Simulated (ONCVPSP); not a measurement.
# An ONCV potential for Au, from input to tests

Aim: build the potential from the settings below, then test how well it stands in for the atom: other configurations, scattering, ghost states and the plane-wave cutoff that it needs.

The numbers are computed with ONCVPSP 4.0.1 (PBE, fully relativistic, spin-unpolarised reference atom).

**1. The design**

The settings as typed:

```
element                 : gold (Au, Z = 79)
type                    : optimised norm-conserving Vanderbilt (ONCV)
frozen core             : [Kr] 4d10 4f14
valence charge          : 19
reference configuration : 5s2 5p6 5d10 6s1
partial waves           : 5s+6s: rc 1.75 bohr, ncon 4, nbas 9, qcut 7.7 1/bohr, 2 projectors; 5p: rc 1.30 bohr, ncon 4, nbas 8, qcut 10.3 1/bohr, 2 projectors, debl 2.9 Ha; 5d: rc 2.20 bohr, ncon 4, nbas 9, qcut 7.7 1/bohr, 2 projectors, debl 2.6 Ha
local potential         : polynomial inside 0.80 bohr (lpopt 5, dvloc0 0 Ha)
core correction         : Teter function, fcfact 4.5, rcfact 1.6
```

The outer shells as boxes (Hund's rule for the drawing; the calculation is spin-unpolarised):

```
[Kr] core
4d [↑↓][↑↓][↑↓][↑↓][↑↓]
4f [↑↓][↑↓][↑↓][↑↓][↑↓][↑↓][↑↓]
5s [↑↓]
5p [↑↓][↑↓][↑↓]
5d [↑↓][↑↓][↑↓][↑↓][↑↓]
6s [↑ ]
```

**2. Generation**

Contents of Au.dat:

```
# ATOM AND REFERENCE CONFIGURATION
# atsym  z   nc   nv     iexc    psfile
  Au 79.00   10    4        4      upf
#
#   n    l    f
    1    0    2.00
    2    0    2.00
    2    1    6.00
    3    0    2.00
    3    1    6.00
    3    2   10.00
    4    0    2.00
    4    1    6.00
    4    2   10.00
    4    3   14.00
    5    0    2.00
    5    1    6.00
    5    2   10.00
    6    0    1.00
#
# PSEUDOPOTENTIAL AND OPTIMIZATION
# lmax
    2
#
#   l,   rc,      ep,       ncon, nbas, qcut
    0    1.75    0.00    4    9    7.70
    1    1.30    0.00    4    8   10.30
    2    2.20    0.00    4    9    7.70
#
# LOCAL POTENTIAL
# lloc, lpopt,  rc(5),   dvloc0
    4    5    0.80    0.00
#
# VANDERBILT-KLEINMAN-BYLANDER PROJECTORs
# l, nproj, debl
    0    2    3.00
    1    2    2.90
    2    2    2.60
#
# MODEL CORE CHARGE
# icmod, fcfact, rcfact
    3    4.50    1.60
#
# LOG DERIVATIVE ANALYSIS
# epsh1, epsh2, depsh
   -5.00    5.00    0.04
#
# OUTPUT GRID
# rlmax, drl
    6.00    0.01
#
# TEST CONFIGURATIONS
# ncnf
    4
# nvcnf
#   n    l    f
    4
    5    0    2.00
    5    1    6.00
    5    2   10.00
    6    0    0.00
#
    4
    5    0    2.00
    5    1    6.00
    5    2    9.00
    6    0    0.00
#
    4
    5    0    2.00
    5    1    6.00
    5    2    8.00
    6    0    0.00
#
    4
    5    0    2.00
    5    1    5.00
    5    2   10.00
    6    0    1.00
#
```

Run with:

```sh
$ oncvpspr.x < Au.dat > Au.out
```

What the program wrote to Au.out (without the consistency checks and plot data):

```text
ONCVPSP  (Optimized Norm-Conservinng Vanderbilt PSeudopotential)
relativistic version 4.0.1

#   n    l    f        energy (Ha)
    1    0    2.00    -2.9640719D+03
    2    0    2.00    -5.2254295D+02
    2    1    6.00    -4.3353477D+02    -5.0100331D+02
    3    0    2.00    -1.2331907D+02
    3    1    6.00    -9.8764731D+01    -1.1365341D+02
    3    2   10.00    -7.9554891D+01    -8.2754052D+01
    4    0    2.00    -2.6765300D+01
    4    1    6.00    -1.9075271D+01    -2.2645482D+01
    4    2   10.00    -1.1680170D+01    -1.2344908D+01
    4    3   14.00    -2.9109024D+00    -3.0509526D+00
    5    0    2.00    -3.9729321D+00
    5    1    6.00    -2.0339435D+00    -2.6393128D+00
    5    2   10.00    -2.3194165D-01    -2.8800108D-01
    6    0    1.00    -2.1242750D-01

Reference configufation results
  iterations    28
  all-electron total energy (Ha)   -1.90480965D+04

Begin loop to  construct optimized pseudo wave functions
and semi-local pseudopoentials for all angular momenta

Calculating optimized projector #   1

 for l=   0

    Fraction of norm inside rc  0.987223
    Optimizing pswf for qcut=   7.69 a_B^-1,  ecut=  29.56 Ha
    Residual kinetic energy error=  4.49D-07 Ha

    Energy error per electron        Cutoff
         Ha          eV             Ha
         0.01000     0.27211       12.40
         0.00100     0.02721       18.73
         0.00010     0.00272       22.75
         0.00001     0.00027       25.78

Calculating optimized projector #   2

 for l=   0

    Fraction of norm inside rc  0.118377
    Optimizing pswf for qcut=   7.69 a_B^-1,  ecut=  29.56 Ha
    Residual kinetic energy error=  1.68D-06 Ha

    Energy error per electron        Cutoff
         Ha          eV             Ha
         0.01000     0.27211        7.13
         0.00100     0.02721       18.49
         0.00010     0.00272       23.28
         0.00001     0.00027       26.81

   Wellstate for l =  1  n =  7 kap= -2
     eigenvalue =   0.8661
     asymptotic potential =   1.3661
     half-point radius =  5.0004

Calculating optimized projector #   1

 for l=   1

    Fraction of norm inside rc  0.732133
    Optimizing pswf for qcut=  10.30 a_B^-1,  ecut=  53.09 Ha
    Residual kinetic energy error=  4.31D-06 Ha

    Energy error per electron        Cutoff
         Ha          eV             Ha
         0.01000     0.27211       31.06
         0.00100     0.02721       39.53
         0.00010     0.00272       45.94
         0.00001     0.00027       51.12

Calculating optimized projector #   2

 for l=   1

    Fraction of norm inside rc  0.034097
    Optimizing pswf for qcut=  10.30 a_B^-1,  ecut=  53.09 Ha
    Residual kinetic energy error=  1.18D-06 Ha

    Energy error per electron        Cutoff
         Ha          eV             Ha
         0.01000     0.27211       21.15
         0.00100     0.02721       33.82
         0.00010     0.00272       42.12
         0.00001     0.00027       48.19

   Wellstate for l =  1  n =  7 kap=  1
     eigenvalue =   0.2607

Calculating optimized projector #   1

 for l=   1

    Fraction of norm inside rc  0.821432
    Optimizing pswf for qcut=  10.30 a_B^-1,  ecut=  53.09 Ha
    Residual kinetic energy error=  6.29D-06 Ha

    Energy error per electron        Cutoff
         Ha          eV             Ha
         0.01000     0.27211       30.85
         0.00100     0.02721       39.92
         0.00010     0.00272       46.39
         0.00001     0.00027       52.32

Calculating optimized projector #   2

 for l=   1

    Fraction of norm inside rc  0.031063
    Optimizing pswf for qcut=  10.30 a_B^-1,  ecut=  53.09 Ha
    Residual kinetic energy error=  2.78D-06 Ha

    Energy error per electron        Cutoff
         Ha          eV             Ha
         0.01000     0.27211       12.69
         0.00100     0.02721       34.35
         0.00010     0.00272       43.23
         0.00001     0.00027       49.70

   Wellstate for l =  2  n =  7 kap= -3
     eigenvalue =   2.3681
     asymptotic potential =   2.8681
     half-point radius =  3.6962

Calculating optimized projector #   1

 for l=   2

    Fraction of norm inside rc  0.809547
    Optimizing pswf for qcut=   7.70 a_B^-1,  ecut=  29.67 Ha
    Residual kinetic energy error=  3.16D-08 Ha

    Energy error per electron        Cutoff
         Ha          eV             Ha
         0.01000     0.27211       14.55
         0.00100     0.02721       18.63
         0.00010     0.00272       21.85
         0.00001     0.00027       24.62

Calculating optimized projector #   2

 for l=   2

    Fraction of norm inside rc  0.216681
    Optimizing pswf for qcut=   7.70 a_B^-1,  ecut=  29.67 Ha
    Residual kinetic energy error=  3.32D-07 Ha

    Energy error per electron        Cutoff
         Ha          eV             Ha
         0.01000     0.27211       15.37
         0.00100     0.02721       19.45
         0.00010     0.00272       22.92
         0.00001     0.00027       25.84

   Wellstate for l =  2  n =  7 kap=  2
     eigenvalue =   2.3120

Calculating optimized projector #   1

 for l=   2

    Fraction of norm inside rc  0.843140
    Optimizing pswf for qcut=   7.70 a_B^-1,  ecut=  29.67 Ha
    Residual kinetic energy error=  4.52D-08 Ha

    Energy error per electron        Cutoff
         Ha          eV             Ha
         0.01000     0.27211       15.12
[... 154 lines left out ...]
   1   0       -3.972924       -3.972922    114.46
   2   0       -0.212425       -0.185408    114.46

   2   1       -2.639320       -2.639293    179.36

       2                      -15.752410     91.57  WARNING - GHOST(-)
   3   2       -0.287993       -0.287805     91.57

 Testing for highly-localized positive-energy ghosts
       l    <radius>/rc     E Basis Diag.   E Cutoff

       1        0.514250       10.210214    179.36  WARNING - GHOST(+)

Test configuration 0

   n   l kap    f        eae           eps        diff
   1   0  -1  2.0000-2964.07192164
   2   0  -1  2.0000 -522.54295263
   2   1  -2  4.0000 -433.53477167
   2   1   1  2.0000 -501.00330787
   3   0  -1  2.0000 -123.31907158
   3   1  -2  4.0000  -98.76473052
   3   1   1  2.0000 -113.65341220
   3   2  -3  6.0000  -79.55489079
   3   2   2  4.0000  -82.75405189
   4   0  -1  2.0000  -26.76530042
   4   1  -2  4.0000  -19.07527050
   4   1   1  2.0000  -22.64548187
   4   2  -3  6.0000  -11.68016999
   4   2   2  4.0000  -12.34490780
   4   3  -4  8.0000   -2.91090244
   4   3   3  6.0000   -3.05095257
   5   0  -1  2.0000   -3.97293213   -3.97292373    8.40E-06
   5   1  -2  4.0000   -2.03394354   -2.03397744   -3.39E-05
   5   1   1  2.0000   -2.63931281   -2.63931958   -6.77E-06
   5   2  -3  6.0000   -0.23194165   -0.23194106    5.90E-07
   5   2   2  4.0000   -0.28800108   -0.28799298    8.09E-06
   6   0  -1  1.0000   -0.21242750   -0.21242532    2.18E-06

    Total energies and differences
      AE_ref= -1.90480965E+04  AE_tst= -1.90480965E+04  dif=  0.00E+00
      PS_ref= -1.38025872E+02  PS_tst= -1.38025872E+02  dif=  8.53E-14
      PSP excitation error= -8.53E-14

Test configuration 1

   n   l kap    f        eae           eps        diff
   1   0  -1  2.0000-2964.38469095
   2   0  -1  2.0000 -522.85229136
   2   1  -2  4.0000 -433.84411468
   2   1   1  2.0000 -501.31290544
   3   0  -1  2.0000 -123.62900212
   3   1  -2  4.0000  -99.07467948
   3   1   1  2.0000 -113.96331933
   3   2  -3  6.0000  -79.86456781
   3   2   2  4.0000  -83.06369816
   4   0  -1  2.0000  -27.07572728
   4   1  -2  4.0000  -19.38567856
   4   1   1  2.0000  -22.95589097
   4   2  -3  6.0000  -11.99047607
   4   2   2  4.0000  -12.65521945
   4   3  -4  8.0000   -3.22130129
   4   3   3  6.0000   -3.36133989
   5   0  -1  2.0000   -4.28512488   -4.28784818   -2.72E-03
   5   1  -2  4.0000   -2.34839483   -2.34863111   -2.36E-04
   5   1   1  2.0000   -2.95254619   -2.95335959   -8.13E-04
   5   2  -3  6.0000   -0.54136310   -0.54132352    3.96E-05
   5   2   2  4.0000   -0.59895937   -0.59896947   -1.01E-05
   6   0  -1  0.0000   -0.48590603   -0.48590603    0.00E+00

    Total energies and differences
      AE_ref= -1.90480965E+04  AE_tst= -1.90477500E+04  dif=  3.46E-01
      PS_ref= -1.38025872E+02  PS_tst= -1.37679281E+02  dif=  3.47E-01
      PSP excitation error= -1.51E-04

Test configuration 2

   n   l kap    f        eae           eps        diff
   1   0  -1  2.0000-2964.87154194
   2   0  -1  2.0000 -523.34058789
   2   1  -2  4.0000 -434.33240130
   2   1   1  2.0000 -501.80110342
   3   0  -1  2.0000 -124.11629011
   3   1  -2  4.0000  -99.56193806
   3   1   1  2.0000 -114.45065701
   3   2  -3  6.0000  -80.35206616
   3   2   2  4.0000  -83.55123566
   4   0  -1  2.0000  -27.56238249
   4   1  -2  4.0000  -19.87228725
   4   1   1  2.0000  -23.44255053
   4   2  -3  6.0000  -12.47709332
   4   2   2  4.0000  -13.14185544
   4   3  -4  8.0000   -3.70756358
   4   3   3  6.0000   -3.84764234
   5   0  -1  2.0000   -4.76669735   -4.76907638   -2.38E-03
   5   1  -2  4.0000   -2.82194319   -2.82228396   -3.41E-04
   5   1   1  2.0000   -3.43087604   -3.43159891   -7.23E-04
   5   2  -3  5.4000   -0.97962482   -0.97966112   -3.63E-05
   5   2   2  3.6000   -1.04230914   -1.04230269    6.45E-06
   6   0  -1  0.0000   -0.83621255   -0.83621255    0.00E+00

    Total energies and differences
      AE_ref= -1.90480965E+04  AE_tst= -1.90469699E+04  dif=  1.13E+00
      PS_ref= -1.38025872E+02  PS_tst= -1.36899148E+02  dif=  1.13E+00
      PSP excitation error= -1.46E-04

Test configuration 3

   n   l kap    f        eae           eps        diff
   1   0  -1  2.0000-2965.42143620
   2   0  -1  2.0000 -523.89243536
   2   1  -2  4.0000 -434.88426766
   2   1   1  2.0000 -502.35289535
   3   0  -1  2.0000 -124.66571070
   3   1  -2  4.0000 -100.11129105
   3   1   1  2.0000 -115.00021169
   3   2  -3  6.0000  -80.90190979
   3   2   2  4.0000  -84.10117028
   4   0  -1  2.0000  -28.11011913
   4   1  -2  4.0000  -20.41984734
   4   1   1  2.0000  -23.99028785
   4   2  -3  6.0000  -13.02458799
   4   2   2  4.0000  -13.68941773
   4   3  -4  8.0000   -4.25426739
   4   3   3  6.0000   -4.39443478
   5   0  -1  2.0000   -5.30413928   -5.30671531   -2.58E-03
   5   1  -2  4.0000   -3.34745534   -3.34815726   -7.02E-04
   5   1   1  2.0000   -3.96339807   -3.96425849   -8.60E-04
   5   2  -3  4.8000   -1.46516294   -1.46539078   -2.28E-04
   5   2   2  3.2000   -1.53313156   -1.53315334   -2.18E-05
   6   0  -1  0.0000   -1.22205217   -1.22205217    0.00E+00

    Total energies and differences
      AE_ref= -1.90480965E+04  AE_tst= -1.90457249E+04  dif=  2.37E+00
      PS_ref= -1.38025872E+02  PS_tst= -1.35654093E+02  dif=  2.37E+00
      PSP excitation error= -2.18E-04

Test configuration 4

   n   l kap    f        eae           eps        diff
   1   0  -1  2.0000-2964.64637631
   2   0  -1  2.0000 -523.09082650
   2   1  -2  4.0000 -434.08374258
   2   1   1  2.0000 -501.55512443
   3   0  -1  2.0000 -123.85943087
   3   1  -2  4.0000  -99.30513880
   3   1   1  2.0000 -114.19437807
   3   2  -3  6.0000  -80.09463454
   3   2   2  4.0000  -83.29395769
   4   0  -1  2.0000  -27.30396225
   4   1  -2  4.0000  -19.61359390
   4   1   1  2.0000  -23.18414053
   4   2  -3  6.0000  -12.21741764
   4   2   2  4.0000  -12.88240230
   4   3  -4  8.0000   -3.44467459
   4   3   3  6.0000   -3.58502513
   5   0  -1  2.0000   -4.47383214   -4.48603612   -1.22E-02
   5   1  -2  3.3333   -2.51422660   -2.51722171   -3.00E-03
   5   1   1  1.6667   -3.13137604   -3.13600744   -4.63E-03
   5   2  -3  6.0000   -0.65782273   -0.65783645   -1.37E-05
   5   2   2  4.0000   -0.72128578   -0.72116927    1.17E-04
   6   0  -1  1.0000   -0.53408719   -0.53446809   -3.81E-04

    Total energies and differences
      AE_ref= -1.90480965E+04  AE_tst= -1.90456256E+04  dif=  2.47E+00
      PS_ref= -1.38025872E+02  PS_tst= -1.35553289E+02  dif=  2.47E+00
      PSP excitation error= -1.73E-03
```

Wall time 8.2 s (1 thread, shared host).

Densities times 4π (e/bohr³); a dash where the program caps the true core:

```csv
r (bohr),pseudo valence,true core,model core
0.110,7.986,–,87.55
0.330,9.953,–,72.25
0.550,15.61,–,48.85
0.770,19.35,24.2,26.61
0.990,15.91,3.69,11.33
1.210,9.744,0.6643,3.567
1.430,5.265,0.1358,0.7402
1.650,2.791,0.03025,0.07399
1.870,1.535,0.007149,0.0002922
2.090,0.8874,0.001767,0.001879
2.310,0.5341,0.0004524,0.0006691
2.530,0.3313,0.0001194,3.408e-07
2.750,0.2103,3.227e-05,8.469e-05
```

**3. The configuration tests of the same run**

The tests as a table, with energies relative to 5s2 5p6 5d10 6s1.

| valence configuration | charge | ΔE all-electron (eV) | error AE − PS (meV) |
| --- | --- | --- | --- |
| 5s2 5p6 5d10 6s0 | +1 | 9.427 | -4.1 |
| 5s2 5p6 5d9 6s0 | +2 | 30.656 | -4.0 |
| 5s2 5p6 5d8 6s0 | +3 | 64.533 | -5.9 |
| 5s2 5p5 5d10 6s1 | +1 | 67.235 | -47 |

**4. Scattering by logarithmic derivatives**

Taken from the files of the generation run. The phase is arctan(r·R′/R) of the radial function R, unwrapped, with energies in Ha. A pole is an energy at which the radial function vanishes at the test radius. The pseudo phase is shifted by a multiple of π to meet the all-electron one at the reference energy. Levels narrower than the energy grid can be missing from the poles. The last column is the largest difference on the grid between −0.5 and +0.5 Ha.

| channel | radius (bohr) | reference (Ha) | poles AE | poles PS | window around the reference with phases within 0.05 rad (Ha) | largest difference near zero (rad) |
| --- | --- | --- | --- | --- | --- | --- |
| s | 1.78 | -0.21 | -3.83, 4.52 | -3.83, 4.46 | the whole range | 0.000 |
| p3/2 | 1.32 | -2.03 | 0.40 | 0.40 | the whole range | 0.000 |
| p1/2 | 1.32 | -2.64 | -0.85 | -0.85 | the whole range | 0.000 |
| d5/2 | 2.23 | -0.23 | 0.15, 4.75 | 0.15, 4.76 | the whole range | 0.000 |
| d3/2 | 2.23 | -0.29 | 0.05, 4.61 | 0.05, 4.63 | the whole range | 0.000 |

Phases (rad) along the scan:

```csv
E (Ha),d3/2 AE,d3/2 PS,p3/2 AE,p3/2 PS
-4.96,1.404,1.404,0.917,0.916
-4.48,1.393,1.393,0.742,0.741
-4.00,1.381,1.381,0.442,0.442
-3.52,1.365,1.365,-0.044,-0.044
-3.04,1.345,1.345,-0.588,-0.588
-2.56,1.317,1.317,-0.964,-0.964
-2.08,1.276,1.276,-1.184,-1.184
-1.60,1.206,1.206,-1.319,-1.319
-1.12,1.046,1.046,-1.409,-1.409
-0.64,0.210,0.210,-1.473,-1.473
-0.16,-1.402,-1.402,-1.524,-1.524
0.32,-1.701,-1.701,-1.565,-1.565
0.80,-1.900,-1.900,-1.600,-1.600
1.28,-2.264,-2.264,-1.632,-1.632
1.76,-3.349,-3.349,-1.663,-1.663
2.24,-4.190,-4.190,-1.694,-1.694
2.72,-4.447,-4.446,-1.726,-1.726
3.20,-4.560,-4.560,-1.761,-1.762
3.68,-4.628,-4.627,-1.801,-1.803
4.16,-4.675,-4.674,-1.849,-1.853
4.64,-4.715,-4.713,-1.909,-1.917
```

**5. Convergence and ghost test**

From the same output: the cutoffs (Ha) at which the residual kinetic energy of the hardest occupied pseudo-wave falls to 1 and 0.1 mHa per electron are 40 Ha and 46 Ha.

The program's own ghost test: GHOST(-) flagged for s at -195.2 eV, d3/2 at -428.6 eV; GHOST(+) flagged for p3/2 at 184.0 eV, d5/2 at 671.0 eV, p1/2 at 277.8 eV.

Cutoff (Ha) at which the first wave of each channel reaches a given error (Ha per electron):

```csv
error,s,p,d
1.0e-02,12.4,31.1,14.6
3.2e-03,16.0,35.7,16.6
1.0e-03,18.7,39.5,18.6
3.2e-04,21.0,42.9,20.3
1.0e-04,22.8,45.9,21.8
3.2e-05,24.5,48.4,23.3
1.0e-05,25.8,51.1,24.6
```

**6. Results**

| quantity | value |
| --- | --- |
| cutoffs for 1 and 0.1 mHa per electron, occupied waves | 40 Ha and 46 Ha |
| bound ghosts | s at -195.20 eV, d3/2 at -428.64 eV |
| GHOST(+) flags | p3/2 at 184 eV, d5/2 at 671 eV, p1/2 at 278 eV |
| largest test error (AE − PS) | -47 meV, for 5s2 5p5 5d10 6s1 |
| largest phase difference near zero energy, channels read | 0.000 rad |
| rms error of d²Exc/dn², without and with the model core | 10.72 and 2.04 mHa |

**Reading.** It has a bound ghost (s, d3/2), a state that the atom doesn't have, and that rules the file out. By total energies transferability is fair: the largest error is 47 meV on 67.2 eV, for 5s2 5p5 5d10 6s1. That test lies far up in energy; among those under 40 eV, nearer to bonding, the largest error is 4.1 meV. It counts as hard, with 40 Ha needed at the looser tolerance. At the looser tolerance the 5p wave is the slowest; 5s needs 19 Ha. Near zero energy the phases of the channels with partial waves agree within 0.001 rad. The program also flags highly localised states, GHOST(+) (p3/2, d5/2, p1/2). These are tests on the free atom; a crystal test is still owed.
